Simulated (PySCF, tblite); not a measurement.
# C5H2N3S radical: geometry, infrared bands and EPR parameters

Aim: predict the infrared bands and EPR parameters of C5H2N3S radical (`[N]=C(C#N)c1cncs1`).

Programs: tblite 0.8.0 and PySCF 2.14.0, with density-fitted response routines of our own. Each step states its level of theory. These are calculated values for one molecule in the gas phase, unless marked as measured. Atoms count from 0, in the outputs and in this text.

### 1 Starting geometry

11 atoms, charge 0, multiplicity 2; geometry from: force field or distance geometry start.

Bonds of the start (Å): N0–C1 1.28, C1–C2 1.46, C2–N3 1.15, C1–C4 1.47, C4–C5 1.38, C5–N6 1.30, N6–C7 1.31, C7–S8 1.76, S8–C4 1.78, C5–H9 1.10, C7–H10 1.09.

### 2 Geometry optimisation with GFN2-xTB

The job: settings as JSON, then the geometry in Å.

```
{"job": {"kind": "relax", "xc": "GFN2-xTB", "basis": "xTB"}, "charge": 0, "multiplicity": 2}
N      2.400200     0.741300    -0.928500
C      1.668100     0.062100    -0.126900
C      2.269600    -0.929100     0.757000
N      2.735200    -1.728900     1.436700
C      0.217000     0.263600    -0.055100
C     -0.718200    -0.507500    -0.709000
N     -1.961400    -0.155800    -0.536000
C     -2.237700     0.875200     0.224600
S     -0.709200     1.510800     0.810400
H     -0.408600    -1.367700    -1.325400
H     -3.249700     1.238500     0.426300
```

Launch:

```bash
> OMP_NUM_THREADS=1 python probes_run.py task.json out
```

This one command runs all jobs of the session in turn.

The program printed:

```text
step      E/eV     max force
  0    -640.83946    3.137
  1    -641.02314    3.096
  2    -641.12410    1.101
  3    -641.16468    2.077
  4    -641.20456    1.313
  5    -641.23443    0.380
  6    -641.24547    0.350
  7    -641.25595    0.473
  8    -641.26194    0.214
  9    -641.26681    0.181
 10    -641.26982    0.167
 11    -641.27270    0.155
 12    -641.27594    0.178
 13    -641.27932    0.157
 14    -641.28232    0.178
 15    -641.28473    0.145
 16    -641.28693    0.160
 17    -641.28923    0.176
 18    -641.29121    0.172
 19    -641.29264    0.147
 20    -641.29367    0.106
 21    -641.29447    0.089
 22    -641.29508    0.074
 23    -641.29551    0.051
 24    -641.29586    0.051
 25    -641.29623    0.067
 26    -641.29668    0.074
 27    -641.29722    0.079
 28    -641.29784    0.089
 29    -641.29847    0.093
 30    -641.29908    0.079
 31    -641.29966    0.070
 32    -641.30022    0.060
 33    -641.30078    0.075
 34    -641.30132    0.080
 35    -641.30183    0.069
 36    -641.30242    0.070
 37    -641.30317    0.090
 38    -641.30395    0.083
 39    -641.30460    0.089
 40    -641.30510    0.077
 41    -641.30564    0.068
 42    -641.30634    0.092
 43    -641.30749    0.112
 44    -641.30893    0.182
 45    -641.31108    0.172
 46    -641.31404    0.253
 47    -641.31699    0.367
 48    -641.31561    0.656
 49    -641.32023    0.093
 50    -641.32083    0.175
 51    -641.32166    0.102
 52    -641.32231    0.103
 53    -641.32535    0.208
 54    -641.32822    0.353
 55    -641.33545    0.631
 56    -641.34642    0.972
 57    -641.35794    1.366
 58    -641.36954    0.825
 59    -641.35408    1.408
 60    -641.38570    1.479
 61    -641.39659    0.224
 62    -641.40195    0.491
 63    -641.40979    0.836
 64    -641.41835    0.542
 65    -641.42658    0.750
 66    -641.42972    0.820
 67    -641.43773    0.279
 68    -641.44172    0.501
 69    -641.44688    0.337
 70    -641.45023    0.508
 71    -641.45340    0.203
 72    -641.45624    0.161
 73    -641.46119    0.110
 74    -641.45992    0.539
 75    -641.46213    0.164
 76    -641.46244    0.089
 77    -641.46268    0.044
 78    -641.46277    0.024
 79    -641.46285    0.020
 80    -641.46288    0.017
 81    -641.46290    0.012
 82    -641.46292    0.011
 83    -641.46292    0.010
 84    -641.46293    0.014
 85    -641.46294    0.009
```

Step by step: (not every step is listed)

```
step  energy from step 0 (eV)  largest force (eV/Å)
   0                   0.0000                3.1367
   1                  -0.1837                3.0965
   2                  -0.2846                1.1015
   3                  -0.3252                2.0766
   4                  -0.3651                1.3134
   5                  -0.3950                0.3798
   6                  -0.4060                0.3504
   7                  -0.4165                0.4727
   8                  -0.4225                0.2145
  15                  -0.4453                0.1453
  22                  -0.4556                0.0738
  29                  -0.4590                0.0927
  36                  -0.4630                0.0702
  43                  -0.4680                0.1116
  50                  -0.4814                0.1754
  57                  -0.5185                1.3664
  64                  -0.5789                0.5417
  71                  -0.6139                0.2029
  78                  -0.6233                0.0244
  80                  -0.6234                0.0166
  81                  -0.6234                0.0122
  82                  -0.6235                0.0107
  83                  -0.6235                0.0101
  84                  -0.6235                0.0137
  85                  -0.6235                0.0090
```

Distances of close pairs at the start and the end, largest changes first:

| bond | before (Å) | after (Å) | change (Å) |
| --- | --- | --- | --- |
| N0–C1 | 1.281 | 1.236 | -0.044 |
| C4–S8 | 1.778 | 1.736 | -0.042 |
| C5–N6 | 1.304 | 1.342 | +0.038 |
| C7–S8 | 1.756 | 1.725 | -0.030 |
| C5–H9 | 1.103 | 1.075 | -0.028 |
| N6–C7 | 1.311 | 1.288 | -0.023 |
| C7–H10 | 1.094 | 1.072 | -0.022 |
| C1–C2 | 1.458 | 1.443 | -0.015 |

The final coordinates are the input of the step that follows.

### 3 Harmonic vibrations with GFN2-xTB

The job: settings as JSON, then the geometry in Å.

```
{"job": {"kind": "ir", "xc": "GFN2-xTB", "basis": "xTB"}, "charge": 0, "multiplicity": 2}
N      2.381650     1.266747     0.196225
C      1.641131     0.280259     0.112667
C      2.179610    -1.057885     0.096944
N      2.651405    -2.097795     0.089719
C      0.181409     0.316665     0.021451
C     -0.701614    -0.729091    -0.075443
N     -1.989655    -0.358616    -0.143637
C     -2.134302     0.920124    -0.103803
S     -0.672597     1.828052     0.024244
H     -0.443043    -1.772330    -0.097832
H     -3.088569     1.406541    -0.146498
```

The program printed:

```text
mode    cm-1     km/mol
  1      44.6      0.18
  2     102.8      1.52
  3     148.8      9.23
  4     176.6      5.81
  5     283.1     13.99
  6     359.9      0.31
  7     412.9      4.63
  8     442.7      0.15
  9     563.2      7.76
 10     578.2      8.54
 11     634.9      1.76
 12     697.2      5.16
 13     731.4     36.74
 14     778.8      7.09
 15     825.0      3.08
 16     841.5     63.34
 17     923.4      4.19
 18    1110.4      1.09
 19    1122.9     11.24
 20    1144.9      7.08
 21    1322.9     44.50
 22    1416.9     42.44
 23    1495.7     75.83
 24    1708.5     42.78
 25    2378.0    170.22
 26    3140.7      0.65
 27    3163.4      0.52
```

The strongest bands and the atoms that carry them (share of the mass-weighted mode):

```
cm⁻¹  km/mol                               atoms
 283    14.0           C2 47 %, N3 17 %, C1 12 %
 731    36.7  S8 23 %, C7 20 %, C5 19 %, N6 17 %
 842    63.3          C7 51 %, H10 15 %, N6 13 %
1323    44.5                    C5 38 %, N6 35 %
1417    42.4  C4 35 %, C5 28 %, C7 17 %, N6 16 %
1496    75.8  N6 34 %, C7 31 %, C4 17 %, C5 13 %
1708    42.8                    C1 55 %, N0 45 %
2378   170.2                    C2 59 %, N3 41 %
```

### 4 g tensor and hyperfine couplings: B3LYP/pcH-1

Same as in step 3 but for these lines:

```diff
@@ -1,2 +1,2 @@
-{"job": {"kind": "ir", "xc": "GFN2-xTB", "basis": "xTB"}, "charge": 0, "multiplicity": 2}
+{"job": {"kind": "epr", "basis": "pcH-1"}, "charge": 0, "multiplicity": 2}
 N      2.381650     1.266747     0.196225
```

Method: UKS B3LYP, pcH-1 on C H N S, non-relativistic, mean-field spin-orbit, GIAO.

The program printed:

```text
UKS, coarse grid
  cycle   1  E = -754.01121758  |g| = 4.06e-01
  cycle   2  E = -753.69955323  |g| = 9.32e-01
  cycle   3  E = -754.08358511  |g| = 9.11e-02
  cycle   4  E = -754.08381330  |g| = 9.15e-02
  cycle   5  E = -754.08790893  |g| = 1.36e-02
  cycle   6  E = -754.08800265  |g| = 8.64e-03
  cycle   7  E = -754.08804963  |g| = 4.75e-03
  cycle   8  E = -754.08807096  |g| = 2.22e-03
  cycle   9  E = -754.08808190  |g| = 1.43e-03
  cycle  10  E = -754.08808629  |g| = 8.30e-04
UKS, final grid
  cycle   1  E = -754.08808740  |g| = 1.42e-03
  cycle   2  E = -754.08808411  |g| = 3.05e-03
  cycle   3  E = -754.08808873  |g| = 2.83e-04
  cycle   4  E = -754.08808882  |g| = 1.96e-04
  cycle   5  E = -754.08808894  |g| = 1.92e-04
  cycle   6  E = -754.08808899  |g| = 4.66e-05
  cycle   7  E = -754.08808899  |g| = 1.60e-05
E = -754.08808899 Eh   <S^2> = 0.7639 (exact 0.7500)
g shifts (ppm)      1          2          3
  rmc          -231       -231       -231
  gc              2         60         -4
  oz_so         -19        489       2509
  total        -247        318       2275
hyperfine (MHz)  atom isotope    a_iso     a_fc   dipolar eigenvalues
    0   14N      23.25      23.27    -49.31    -35.26     84.57
    1   13C     -53.88     -53.90    -19.62      1.40     18.22
    2   13C     138.29     138.32     -6.50     -4.00     10.50
    3   14N       0.13       0.12     -3.55     -0.21      3.76
    4   13C      91.92      91.95     -9.60     -4.57     14.18
    5   13C      -1.64      -1.65     -7.12      1.15      5.97
    6   14N       0.54       0.54     -1.20     -0.40      1.60
    7   13C      -3.55      -3.54     -4.43      2.05      2.37
    8   33S       0.29       0.30     -0.66     -0.31      0.97
    9    1H       1.88       1.88     -1.83     -1.45      3.27
   10    1H       1.63       1.63     -0.66     -0.27      0.92
```

Run time: 1.7 min. Hardware: 1 thread of Intel Xeon at 2.70GHz, shared host; peak memory 0.93 GiB.

Principal g values 2.00207, 2.00264, 2.00459; g(iso) = 2.00310, against 2.00232 for a free electron.

Hyperfine couplings, nucleus by nucleus at this fixed geometry (no averaging over rotations):

```
nuclei  isotope  a(iso) (MHz)  a(iso) (G, at g = 2.0023)  largest dipolar term (MHz)
    C2      13C         138.3                       49.3                        10.5
    C4      13C          91.9                       32.8                        14.2
    C1      13C         -53.9                      -19.2                       -19.6
    N0      14N          23.2                        8.3                        84.6
    C7      13C          -3.5                       -1.3                        -4.4
    H9       1H           1.9                        0.7                         3.3
    C5      13C          -1.6                       -0.6                        -7.1
   H10       1H           1.6                        0.6                         0.9
    N6      14N           0.5                        0.2                         1.6
    S8      33S           0.3                        0.1                         1.0
    N3      14N           0.1                        0.0                         3.8
```

Mulliken spin populations:

```
atom  value (e)
  N0       1.00
  C1      -0.14
  C2       0.08
  N3      -0.02
  C4       0.09
  C5      -0.03
  N6       0.02
  C7      -0.02
  S8       0.00
  H9       0.00
 H10       0.00
```

In first order the couplings over 0.8 MHz of 14N, 1H give 12 distinct lines over 17.8 G.

Orbitals, density, ELF and potential are computed afterwards from the orbital file.

ELF in a plane through or near 11 of the atoms.

Ten even steps from ' ' (0.00) to '@' (1.00):
```
                                                        
                                                        
              ..--==++--      ......                    
            ..==##%%%%##--    ==****==..                
            --##@@@@@@%%++  ::##@@%%##--                
            --##@@==--##--  ++%%**##%%==                
            ..==**++++##..  ++::##--**--                
                ::**++====--##--++::**--..--++--        
        ..::--==**##==..@@::++%%==%%%%++%%@@@@@@--      
        ::==****--%%%%**##..::--..++::--@@@@@@@@++      
      ::==**##**%%::**..--##%%==::**++..%%@@@@@@--      
      ==##%%==##**++++  ..**..--##++%%**::==++==        
    ..**@@@@----##**::  **@@----%%==++%%--              
      ++%%@@@@%%**--  ..@@@@@@==++%%@@@@**..            
      --##%%%%##==..  ::@@@@@@....##@@%%**..            
        ..----::..      %%@@++    ::++==..              
                        ..--                            
                                                        
                                                        
                                                        
```
The map spans 12.0 Å across and 9.3 Å up, centred on the molecule. Atoms in the plane (x, y in Å): N0 (-1.8, 2.0), C1 (-1.4, 0.8), C2 (-2.4, -0.2), N3 (-3.2, -1.0), C4 (-0.1, 0.4), C5 (0.4, -0.9), N6 (1.7, -1.0), C7 (2.3, 0.1), S8 (1.3, 1.5), H9 (-0.2, -1.8), H10 (3.4, 0.2).

log10 of the density (e/Å³) in the same plane.

Ten even steps from ' ' (-4.0) to '@' (1.7):
```
                                  ........              
                ..::::....    ............              
            ..::--====----::::------::::..              
          ..::==++++++++==----======----::..            
          ::--==****##**++====++++++++==--::            
          ::==++**%%@@##++==++**####**++--::..          
        ..::==++**##%%##++++**##@@%%**++==--::::..      
      ..::----==**######******##@@%%****++====--::      
    ..::--==++++**##%%##########**######****++==--..    
    ..--==++****##########%%##******##%%####**==--..    
    ::--==****##@@##******####****########**++==--..    
  ..::==++**##%%####**++++**%%##########**++==--::..    
  ..--==++##%%##**++++==++##%%####%%%%**++==--::..      
  ..::==++**##**++++====**####****####**++--::..        
    ::--==++++++====--==++****++++++++++==--..          
      ..::--------::::--======----====--::..            
        ....::::........::--::::::::::::..              
                        ........                        
                                                        
                                                        
```
The map spans 12.0 Å across and 9.3 Å up, centred on the molecule. Atoms in the plane (x, y in Å): N0 (-1.8, 2.0), C1 (-1.4, 0.8), C2 (-2.4, -0.2), N3 (-3.2, -1.0), C4 (-0.1, 0.4), C5 (0.4, -0.9), N6 (1.7, -1.0), C7 (2.3, 0.1), S8 (1.3, 1.5), H9 (-0.2, -1.8), H10 (3.4, 0.2).

On the surface of density 0.002 e/bohr³ the electrostatic potential runs from -1.27 V near N3 to 1.82 V near H10.

The spin density lies nearest to N0 73 %; C1 8 % (beta excess); C2, C4 about 6 % each.

### 5 Outcome

| quantity | value |
| --- | --- |
| strongest single infrared mode (GFN2-xTB) | 2378 cm⁻¹, 170 km/mol |
| zero-point energy (GFN2-xTB) | 38.0 kcal/mol |
| g(iso) (B3LYP) | 2.00310 |
| ⟨S²⟩ | 0.764 (exact 0.75) |
| largest a(iso) | 13C on C2, 138.3 MHz |
| surface potential, least and greatest | -1.27 V and 1.82 V |

In words: The optimisation took 85 steps and gained 0.623 eV; among the close pairs (by a distance rule), N0–C1 changed most, from 1.281 to 1.236 Å. No mode is imaginary among the 27: a minimum at this level. The strongest single mode, at 2378 cm⁻¹, moves mainly C2 and N3. Unscaled tight-binding wavenumbers are off by several per cent, some by more. Its intensities can rank the bands wrongly. Most of the unpaired spin sits on N0 (1.00 e). The isotropic g lies 0.8 ppt above the free-electron value.
